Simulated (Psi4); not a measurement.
**revPBE/def2-SVP (core potential) run of BiCl3 (bismuth trichloride)**

What is the vertical ionisation energy of BiCl3 (bismuth trichloride) at revPBE/def2-SVP (core potential)? 

Program for the calculation: Psi4 1.11.

8 further runs of the same task are left out: 8 that didn't finish.

### Step 1. The structure to begin with

The species is BiCl3 (4 atoms), meant as a singlet with charge 0. SMILES: `[Cl][Bi]([Cl])[Cl]`. Geometry: relaxed at PBE0-D4/def2-TZVP.

Bond lengths: Cl1–Bi2 2.424 Å, Bi2–Cl3 2.424 Å, Bi2–Cl4 2.424 Å. Angles: Cl1–Bi2–Cl3 98.0°, Cl1–Bi2–Cl4 98.0°, Cl3–Bi2–Cl4 98.0°.

### Step 2. A single-point energy at revPBE/def2-SVP (core potential)

Input file bicl3.xyz:

```xyz
4
BiCl3
Cl     1.048500     0.476400     1.795200
Bi    -0.804600    -0.088800     0.338600
Cl     0.199100    -2.002000    -0.760200
Cl    -0.387500     1.554100    -1.393900
```

Input file run.py:

```python
import psi4

psi4.set_memory(1600000000)
psi4.set_num_threads(1)
psi4.core.set_output_file('run.log', False)

with open('bicl3.xyz') as f:
    atoms = ''.join(f.readlines()[2:])
molecule = psi4.geometry('0 1\n' + atoms + 'symmetry c1\nno_reorient\nno_com')

psi4.set_options({
    'basis': 'def2-SVP',
    'reference': 'rks',
    'puream': True,
    'e_convergence': 1e-09,
    'd_convergence': 1e-08,
    'scf_type': 'pk',
    'dft_radial_points': 99,
    'dft_spherical_points': 590,
})

e = psi4.energy('revpbe')
print(f'total energy {e:.8f} hartree = {e * 27.211386:.5f} eV')
for k, v in sorted(psi4.core.scalar_variables().items()):
    print(f'{k:45s} {v:18.10f}')
```

Run with:

```
python run.py
```

run.log:

```text
[...]
    !!!  WARNING: ECP capability is in beta. Please check occupations closely.  !!!
[...]
  Running in c1 symmetry.
[...]
  Nuclear repulsion =  381.458221344285221
[...]
  Multiplicity = 1
[...]
  Nalpha       = 37
  Nbeta        = 37
[...]
    Number of basis functions: 80
[...]
   @RKS iter   1: -1594.65665070582759   -1.50475e+00   5.13968e-03 ADIIS/DIIS
[...]
   @RKS iter  10: -1594.74116859708965   -6.29825e-11   9.12065e-09 DIIS
[...]
    Orbital Energies [Eh]
    ---------------------
    Doubly Occupied:
       1A   -100.648123     2A   -100.648075     3A   -100.648068
       4A     -9.171207     5A     -9.171178     6A     -9.171171
       7A     -6.994200     8A     -6.994186     9A     -6.994181
      10A     -6.986532    11A     -6.986524    12A     -6.986519
      13A     -6.986468    14A     -6.986455    15A     -6.986450
      16A     -5.860033    17A     -3.632647    18A     -3.632647
      19A     -3.630222    20A     -1.067233    21A     -1.067231
      22A     -1.061947    23A     -1.061946    24A     -1.060414
      25A     -0.765203    26A     -0.723870    27A     -0.723860
      28A     -0.569493    29A     -0.354515    30A     -0.354507
      31A     -0.326757    32A     -0.287016    33A     -0.287009
      34A     -0.274343    35A     -0.274336    36A     -0.269824
[...]
  @RKS Final Energy: -1594.74116859708965
   => Energetics <=
    Nuclear Repulsion Energy =            381.4582213442852208
    One-Electron Energy =               -3040.3854283137975472
    Two-Electron Energy =                1166.0012199781326672
    DFT Exchange-Correlation Energy =    -101.8151816057097250
    Empirical Dispersion Energy =           0.0000000000000000
    VV10 Nonlocal Energy =                  0.0000000000000000
    Total Energy =                      -1594.7411685970896542
[...]
 Multipole Moments:
 ------------------------------------------------------------------------------------
     Multipole            Electronic (a.u.)      Nuclear  (a.u.)        Total (a.u.)
 ------------------------------------------------------------------------------------
 L = 1.  Multiply by 2.5417464519 to convert [e a0] to [Debye]
 Dipole X            :          5.9764370           -7.3398852           -1.3634482
 Dipole Y            :          2.8212998           -2.9440043           -0.1227045
 Dipole Z            :         -2.6146237            3.1870231            0.5723995
 Magnitude           :                                                    1.4838088
[...]
```

On the terminal:

```text
total energy -1594.74116860 hartree = -43395.11751 eV
CURRENT ENERGY                                  -1594.7411685971
CURRENT REFERENCE ENERGY                        -1594.7411685971
DD SOLVATION ENERGY                                 0.0000000000
DFT FUNCTIONAL TOTAL ENERGY                     -1594.7411685971
DFT TOTAL ENERGY                                -1594.7411685971
DFT VV10 ENERGY                                     0.0000000000
DFT XC ENERGY                                    -101.8151816057
GRID ELECTRONS ALPHA                               37.0000002917
GRID ELECTRONS BETA                                37.0000002917
GRID ELECTRONS TOTAL                               74.0000005834
NUCLEAR REPULSION ENERGY                          381.4582213443
ONE-ELECTRON ENERGY                             -3040.3854283138
PCM POLARIZATION ENERGY                             0.0000000000
PE ENERGY                                           0.0000000000
SCF ITERATION ENERGY                            -1594.7411685971
SCF ITERATIONS                                     10.0000000000
SCF TOTAL ENERGY                                -1594.7411685971
TWO-ELECTRON ENERGY                              1166.0012199781
XC GRID RADIAL POINTS                              99.0000000000
XC GRID SPHERICAL POINTS                          590.0000000000
XC GRID TOTAL POINTS                           214196.0000000000
```

It took 5.4 s on 1 thread of Intel Xeon 6975P-C (Granite Rapids), shared host; peak memory 0.63 GiB.

### Step 3. The doublet cation: energy and gradient at U-revPBE/def2-SVP (core potential)

Input file calc.dat:

```
memory 1600 mb

molecule system {
  1 2
  Cl     1.048500     0.476400     1.795200
  Bi    -0.804600    -0.088800     0.338600
  Cl     0.199100    -2.002000    -0.760200
  Cl    -0.387500     1.554100    -1.393900
  units angstrom
  symmetry c1
  no_reorient
  no_com
}

set reference uks
set puream true
set e_convergence 1e-09
set d_convergence 1e-08
set scf_type pk
set dft_radial_points 99
set dft_spherical_points 590
set maxiter 100

gradient("revpbe/def2-SVP")
print_variables()
```

Run with:

```
psi4 -i calc.dat -o calc.out -n 1
```

calc.out (excerpt; [...] marks lines left out):

```text
[...]
    !!!  WARNING: ECP capability is in beta. Please check occupations closely.  !!!
[...]
  Running in c1 symmetry.
[...]
  Nuclear repulsion =  381.458221344285221
[...]
  Multiplicity = 2
[...]
  Nalpha       = 37
  Nbeta        = 36
[...]
    Number of basis functions: 80
[...]
   @UKS iter   1: -1594.30889264779512   -1.15699e+00   4.07087e-03 ADIIS/DIIS
[...]
   @UKS iter  20: -1594.36873430576361    2.27374e-13   2.66778e-09 DIIS
[...]
   @S^2 Observed:                7.529943992E-01
[...]
  @UKS Final Energy: -1594.36873430576361
   => Energetics <=
    Nuclear Repulsion Energy =            381.4582213442852208
    One-Electron Energy =               -3023.5957324461869575
    Two-Electron Energy =                1149.2190312223572164
    DFT Exchange-Correlation Energy =    -101.4502544262193311
    Empirical Dispersion Energy =           0.0000000000000000
    VV10 Nonlocal Energy =                  0.0000000000000000
    Total Energy =                      -1594.3687343057636099
[...]
 Multipole Moments:
 ------------------------------------------------------------------------------------
     Multipole            Electronic (a.u.)      Nuclear  (a.u.)        Total (a.u.)
 ------------------------------------------------------------------------------------
 L = 1.  Multiply by 2.5417464519 to convert [e a0] to [Debye]
 Dipole X            :          5.9200029           -7.3398852           -1.4198824
 Dipole Y            :          2.7852328           -2.9440043           -0.1587716
 Dipole Z            :         -2.5893387            3.1870231            0.5976844
 Magnitude           :                                                    1.5487095
[...]
  -Total Gradient:
     Atom            X                  Y                   Z
    ------   -----------------  -----------------  -----------------
       1       -0.009351788323    -0.003964223260    -0.013761615328
       2        0.009977447787     0.000911497938    -0.004199711960
       3       -0.002607408787     0.015590691204     0.006471710189
       4        0.002019279105    -0.012530040646     0.011483573397
[...]
```

Wall time 14 s (1 thread of Intel Xeon 6975P-C (Granite Rapids), shared host); peak memory 0.63 GiB.

### Step 4. Summary of results

At revPBE/def2-SVP (core potential):

```
                                          quantity           value
                       singlet BiCl3: total energy  -1594.74117 Eh
                      singlet BiCl3: dipole moment          3.77 D
                        singlet BiCl3: HOMO energy        -7.28 eV
                        singlet BiCl3: LUMO energy        -2.61 eV
                      singlet BiCl3: HOMO–LUMO gap         4.68 eV
                      doublet cation: total energy  -1594.36873 Eh
doublet cation: HOMO energy (highest over α and β)       -13.08 eV
 doublet cation: LUMO energy (lowest over α and β)       -12.99 eV
                              doublet cation: ⟨S²⟩           0.753
          doublet cation: largest force on an atom      0.880 eV/Å
vertical ionisation energy (to the doublet cation)       10.134 eV
```

The vertical ionisation energy comes to 10.13 eV (978 kJ/mol). −ε(HOMO) before ionisation, 7.28 eV, is 2.85 eV below this ionisation energy.
